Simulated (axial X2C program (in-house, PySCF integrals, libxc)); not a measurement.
# TeP: bond curves with and without spin–orbit coupling, part 2 of 2

Computed with an in-house X2C program for linear molecules on PySCF integrals; all-electron X2C, Te dyall-cv3z, P dyall-v3z. The steps go on from the part before.

### 9 PBE0, 2c

State followed: Ω = 1/2 (excess of +ω over −ω: ω = 1/2). The scan is laid around 2.255 Å, a first estimate of the minimum, and this SCF restarts from the orbitals of the search.

Output at 2.255 Å:

```text
two-component X2C + atomic mean field  PBE0
basis functions 170  fitting functions 922  grid points 5081
iter        total energy     max residual
   1      -7131.715737603     9.93e-01
   2      -7132.598214406     6.93e-02
   3      -7132.620018114     2.75e-02
   4      -7132.627069003     1.32e-02
   5      -7132.628182706     8.18e-03
   6      -7132.629659225     3.30e-03
   7      -7132.629763570     1.28e-03
   8      -7132.629781886     1.89e-04
   9      -7132.629783203     2.12e-04
  10      -7132.629784367     1.39e-04
  11      -7132.629784878     4.68e-05
  12      -7132.629784892     2.12e-05
  13      -7132.629784896     1.62e-06
converged
one-electron -10151.32555622  Coulomb 3040.13932167  exact exchange -49.33466350  xc functional -151.05800678  nuclear repulsion 183.04134125  atomic mean-field constant -4.09222131
```

Along the bond, energies from the lowest point:

```
R (Å)  E (eV)  μ (D)  HOMO (eV)  LUMO (eV)  iterations
1.962  1.2948  -1.06      -5.11      -3.11          25
2.052  0.5196  -0.95      -5.33      -3.32          21
2.120  0.1960  -0.86      -5.48      -3.47          19
2.187  0.0366  -0.75      -5.63      -3.62          15
2.255  0.0000  -0.64      -5.78      -3.76          13
2.334  0.0672  -0.50      -5.92      -3.89          17
2.413  0.2106  -0.37      -6.04      -3.98          15
2.514  0.4531  -0.23      -6.16      -4.04          16
2.638  0.7869  -0.07      -6.25      -4.05          15
2.819  1.2797   0.13      -6.33      -4.03          16
```

Dipoles are positive if P is the positive end.

Outer spinors at the reference distance:

```json
{"ω": "-1/2", "occupied": "yes", "ε (eV)": "-19.04", "atomic character": "47% Te s, 37% P s, 7% P p", "λ mixture": "100% σ"}
{"ω": "1/2", "occupied": "yes", "ε (eV)": "-18.69", "atomic character": "55% Te s, 28% P s, 9% P p", "λ mixture": "100% σ"}
{"ω": "-1/2", "occupied": "yes", "ε (eV)": "-14.71", "atomic character": "40% P s, 34% Te s, 14% Te p", "λ mixture": "100% σ"}
{"ω": "1/2", "occupied": "yes", "ε (eV)": "-13.91", "atomic character": "46% P s, 27% Te s, 18% Te p", "λ mixture": "100% σ"}
{"ω": "-1/2", "occupied": "yes", "ε (eV)": "-8.81", "atomic character": "44% Te p, 43% P p, 7% P s", "λ mixture": "93% σ, 7% π"}
{"ω": "1/2", "occupied": "yes", "ε (eV)": "-8.77", "atomic character": "51% Te p, 41% P p, 4% P s", "λ mixture": "66% π, 34% σ"}
{"ω": "1/2", "occupied": "yes", "ε (eV)": "-8.34", "atomic character": "50% P p, 39% Te p, 6% P s", "λ mixture": "65% σ, 35% π"}
{"ω": "-3/2", "occupied": "yes", "ε (eV)": "-7.93", "atomic character": "52% P p, 44% Te p, 2% Te d", "λ mixture": "100% π"}
{"ω": "-1/2", "occupied": "yes", "ε (eV)": "-7.84", "atomic character": "68% Te p, 27% P p, 3% P d", "λ mixture": "93% π, 7% σ"}
{"ω": "3/2", "occupied": "yes", "ε (eV)": "-7.51", "atomic character": "64% Te p, 31% P p, 3% P d", "λ mixture": "100% π"}
{"ω": "1/2", "occupied": "yes", "ε (eV)": "-5.78", "atomic character": "48% P p, 44% Te p, 4% Te d", "λ mixture": "99% π, 1% σ"}
{"ω": "-3/2", "occupied": "no", "ε (eV)": "-3.76", "atomic character": "50% Te p, 41% P p, 4% Te d", "λ mixture": "100% π"}
{"ω": "-1/2", "occupied": "no", "ε (eV)": "-3.15", "atomic character": "68% P p, 23% Te p, 7% Te d", "λ mixture": "100% π"}
{"ω": "3/2", "occupied": "no", "ε (eV)": "-3.01", "atomic character": "60% P p, 30% Te p, 6% Te d", "λ mixture": "100% π"}
{"ω": "-1/2", "occupied": "no", "ε (eV)": "-0.35", "atomic character": "34% Te p, 25% P p, 20% Te d", "λ mixture": "100% σ"}
```

PBE0 fields in the half plane through the axis: z from -2.4 to 4.5 Å across, distance from the axis 0.15 to 2.25 Å upwards; Te lies at z = 0 and P at z = 2.255 Å; the ELF is damped to zero where the density is low.

log10 density (e/bohr³). Ten even steps from ' ' (-4.40 ) to '@' (1.83 ):
```
    ......::::::::::::::::::::::::::......      
  ....::::::------------::::::::::::::::....    
  ..::::------------------------------::::....  
....::----==========================----::::....
..::::--======++++++====================--::::..
..::----==++++++**++++++++++++++++++====----::..
..::--====++**######**++++++++****++++====--::::
::::--====++**%%@@%%**++++++**%%%%**++====--::::
```

ELF. Ten even steps from ' ' (0.00 ) to '@' (0.92 ):
```
        ..::--====--::..    ..........          
      ..--++******++==::::..::--====--::..      
    ..--++####%%####++==----==++******++--..    
    ::++##%%%%%%%%##**++++++**##%%%%%%##**--..  
  ..==**%%%%##**++++********##%%@@@@@@@@##++::  
  ::==##%%##==::--::--**######++**@@@@@@%%**--  
  ::++####++--##%%##::==####......::@@@@@@##==..
  --++####--++**%%**++--%%**..@@@@..##@@@@##==..
```

Re = 2.245 Å, ωe = 469 cm⁻¹, ωexe = 2.69 cm⁻¹, Be = 0.1337 cm⁻¹, De = 2.97 eV, μ = -0.65 D.

### 10 HF, 2c

The SCF at the reference distance of 2.255 Å:

```text
two-component X2C + atomic mean field  HF
basis functions 170  fitting functions 922  grid points 5081
iter        total energy     max residual
   1      -7129.575768602     3.98e-01
   2      -7129.602054746     1.25e-02
   3      -7129.604851262     2.98e-02
   4      -7129.608478033     3.61e-02
   5      -7129.611348262     2.11e-02
   6      -7129.614073288     7.06e-03
   7      -7129.615461183     1.03e-02
   8      -7129.615547601     2.30e-03
   9      -7129.615573609     1.77e-03
  10      -7129.615577443     7.32e-04
  11      -7129.615578778     1.20e-04
  12      -7129.615579079     1.78e-04
  13      -7129.615579195     7.97e-05
  14      -7129.615579224     1.94e-05
  15      -7129.615579229     1.57e-05
  16      -7129.615579230     4.65e-06
  17      -7129.615579230     7.95e-07
converged
one-electron -10150.10559511  Coulomb 3039.02389197  exact exchange -197.48299602  xc functional 0.00000000  nuclear repulsion 183.04134125  atomic mean-field constant -4.09222131
```

Re = 2.369 Å, ωe = 347 cm⁻¹, Be = 0.1201 cm⁻¹, De = 0.765 eV, μ = -0.16 D.

### 11 M06, 2c

The SCF at the reference distance of 2.255 Å:

```text
two-component X2C + atomic mean field  M06
basis functions 170  fitting functions 922  grid points 5081
iter        total energy     max residual
   1      -7133.209339735     2.14e-01
   2      -7133.210850591     2.48e-02
   3      -7133.212410598     1.13e-01
   4      -7133.214669132     1.65e-02
   5      -7133.214756648     1.54e-03
   6      -7133.214780711     3.44e-03
   7      -7133.214792291     1.09e-03
   8      -7133.214799242     5.36e-04
   9      -7133.214799567     1.26e-04
  10      -7133.214799883     1.43e-05
  11      -7133.214799885     1.27e-05
converged
one-electron -10151.03653055  Coulomb 3039.86621818  exact exchange -53.28598948  xc functional -147.70761796  nuclear repulsion 183.04134125  atomic mean-field constant -4.09222131
```

Re = 2.247 Å, ωe = 480 cm⁻¹, ωexe = 2.37 cm⁻¹, Be = 0.1335 cm⁻¹, De = 3.08 eV, μ = -0.95 D.

### 12 Correlated methods, 2c

Correlated methods: 11 electrons correlated (frozen shells, counted by type: Te 4 s, 3 p, 2 d; P 2 s, 1 p), 217 virtual spinors in MP2, 90 natural virtuals in coupled cluster.

Output of the correlated part at 2.255 Å:

```text
correlated 11  virtual 217  natural virtual 90  E(MP2) -0.225242860  MP2 remainder -0.006606977
iter   CCSD correlation   residual
   1     -0.239183803   1.41e-01
   2     -0.249047185   7.41e-02
   3     -0.253094935   5.00e-02
   4     -0.256976391   3.61e-02
   5     -0.258377943   1.51e-02
   6     -0.258678242   5.81e-03
   7     -0.258813320   2.40e-03
   8     -0.258789924   1.03e-03
   9     -0.258794326   4.45e-04
  10     -0.258793387   2.05e-04
  11     -0.258793796   1.07e-04
  12     -0.258794398   5.21e-05
  13     -0.258794420   2.57e-05
  14     -0.258794997   1.07e-05
  15     -0.258795226   4.73e-06
  16     -0.258795378   2.29e-06
  17     -0.258795432   1.10e-06
  18     -0.258795453   5.85e-07
  19     -0.258795473   3.11e-07
  20     -0.258795483   1.48e-07
(T) -0.015946253  T1 0.0985  D1 0.2273  max T2 0.129
```

MP2: No constants are quoted: the reference is strongly spin-contaminated.

CCSD: Re = 2.260 Å, ωe = 438 cm⁻¹, ωexe = 2.65 cm⁻¹, Be = 0.1319 cm⁻¹, De = 2.25 eV. T1 at Re = 0.070 (Lee–Taylor, the printed value over √2).

CCSD(T): Re = 2.256 Å, ωe = 457 cm⁻¹, ωexe = 2.54 cm⁻¹, Be = 0.1324 cm⁻¹, De = 2.49 eV. T1 at Re = 0.070 (Lee–Taylor, the printed value over √2).

### 13 A higher determinant, 2c

State: Ω = 3/2 (excess of +ω over −ω: ω = 3/2).

Output at the reference distance:

```text
two-component X2C + atomic mean field  PBE0
basis functions 170  fitting functions 922  grid points 5081
iter        total energy     max residual
   1      -7131.706409755     9.99e-01
   2      -7132.588515650     6.85e-02
   3      -7132.609360095     2.96e-02
   4      -7132.617093095     1.39e-02
   5      -7132.618418047     8.61e-03
   6      -7132.619959581     3.38e-03
   7      -7132.620066843     1.31e-03
   8      -7132.620085095     1.58e-04
   9      -7132.620085480     8.98e-05
  10      -7132.620085675     5.78e-05
  11      -7132.620085786     2.68e-05
  12      -7132.620085863     3.07e-05
  13      -7132.620085875     7.83e-06
  14      -7132.620085876     1.91e-06
converged
one-electron -10151.19673247  Coulomb 3040.01028545  exact exchange -49.33136389  xc functional -151.05139490  nuclear repulsion 183.04134125  atomic mean-field constant -4.09222131
```

```
R (Å)  E above the lowest PBE0 point (eV)
1.962                               1.527
2.052                               0.759
2.120                               0.441
2.187                               0.289
2.255                               0.264
2.334                               0.353
2.413                               0.532
2.514                               0.830
2.638                               1.207
```

Re = 2.236 Å, ωe = 496 cm⁻¹, ωexe = 1.73 cm⁻¹, Be = 0.1348 cm⁻¹, μ = -0.49 D. Te = 0.26 eV.

### 14 The 2c curves together

Energy (eV) of the followed determinant, 2c, from each level's lowest point:

```
R (Å)   PBE0     HF  MP2 (spin-contaminated)   CCSD  CCSD(T)    M06
1.962  1.295  1.715                    1.012    n/a      n/a  1.334
2.052  0.520  0.883                    0.366  0.567    0.575  0.542
2.120  0.196  0.486                    0.136  0.228    0.229  0.208
2.187  0.037  0.229                    0.028  0.054    0.052  0.041
2.255  0.000  0.077                    0.000  0.000    0.000  0.000
2.334  0.067  0.000                    0.038  0.041    0.050  0.068
2.413  0.211  0.003                    0.129  0.154    0.178  0.220
2.514  0.453  0.089                    0.299  0.355    0.401  0.480
2.638  0.787  0.263                    0.568    n/a      n/a  0.828
2.819  1.280  0.511                    1.057    n/a      n/a  1.326
```

Time for the job: 3.1 min (1 thread of Arm Neoverse V1, shared host); peak memory 0.69 GiB.

### 15 Constants

What follows sums up all 2 parts.

Lowest determinant that the search found at its distance, spin-free: M_S = 1/2, Λ = 1 (beyond closed shells: π+α).

Lowest determinant that the search found at its distance, 2c: Ω = 1/2 (excess of +ω over −ω: ω = 1/2).

| Hamiltonian | level | Re (Å) | ωe (cm⁻¹) | De (eV) | μ (D) |
| --- | --- | --- | --- | --- | --- |
| spin-free | PBE0 | 2.236 | 490 | 3.08 | -0.54 |
| spin-free | HF | 2.360 | 349 | 0.785 | -0.05 |
| spin-free | CCSD | 2.247 | 457 | 2.39 | n/a |
| spin-free | CCSD(T) | 2.246 | 476 | 2.66 | n/a |
| spin-free | M06 | 2.241 | 493 | 3.30 | -0.83 |
| 2c | PBE0 | 2.245 | 469 | 2.97 | -0.65 |
| 2c | HF | 2.369 | 347 | 0.765 | -0.16 |
| 2c | CCSD | 2.260 | 438 | 2.25 | n/a |
| 2c | CCSD(T) | 2.256 | 457 | 2.49 | n/a |
| 2c | M06 | 2.247 | 480 | 3.08 | -0.95 |

Dipoles are positive if P is the positive end. No constants: spin-free MP2 (the reference is strongly spin-contaminated); 2c MP2 (the reference is strongly spin-contaminated). Spin-free ⟨S²⟩ is off its pure value at HF 1.47.

Time per point (s) on 1 thread of Arm Neoverse V1, shared host (2c runs; CCSD comes with the CCSD(T) run); the times are rough: PBE0 1.1, HF 0.83, CCSD(T) 6.4, M06 1.5.

What this shows: At CCSD(T), going from spin-free to two-component changes Re by +10 mÅ, ωe by -4.0 %, so spin–orbit coupling matters for this bond. De moves by -0.17 eV; both De rest on single-determinant atoms, which can miss part of an open shell's spin–orbit lowering.

De refers to Te + P, each in the lowest determinant found, which need not be this curve's own limit. Each curve is one determinant whose occupation by symmetry is held fixed; it was picked as the lowest of a PBE0 search that is not exhaustive. Dissociation energies refer to the lowest single-determinant-based atoms at the same level and basis. Density functionals use the spin component along the axis (collinear). CCSD and (T) use frozen natural virtuals with an MP2 correction for the truncation. The meta-GGAs lack a current-density term, which matters for open shells with orbital currents, atoms included. The spin-free determinant is spin-contaminated at some levels. With the outer-core shells frozen, correlated bond lengths of heavy atoms tend to come out a few hundredths of an ångström too long. T1 at Re is 0.076 (Lee–Taylor), above the customary mark of 0.02.

Run times: 13 timed runs behind this (inputs of 2 atoms) took 4.6 to 45 s of wall time each (median 10 s), on one thread of Arm Neoverse V1. The machines were shared, so the times are rough.
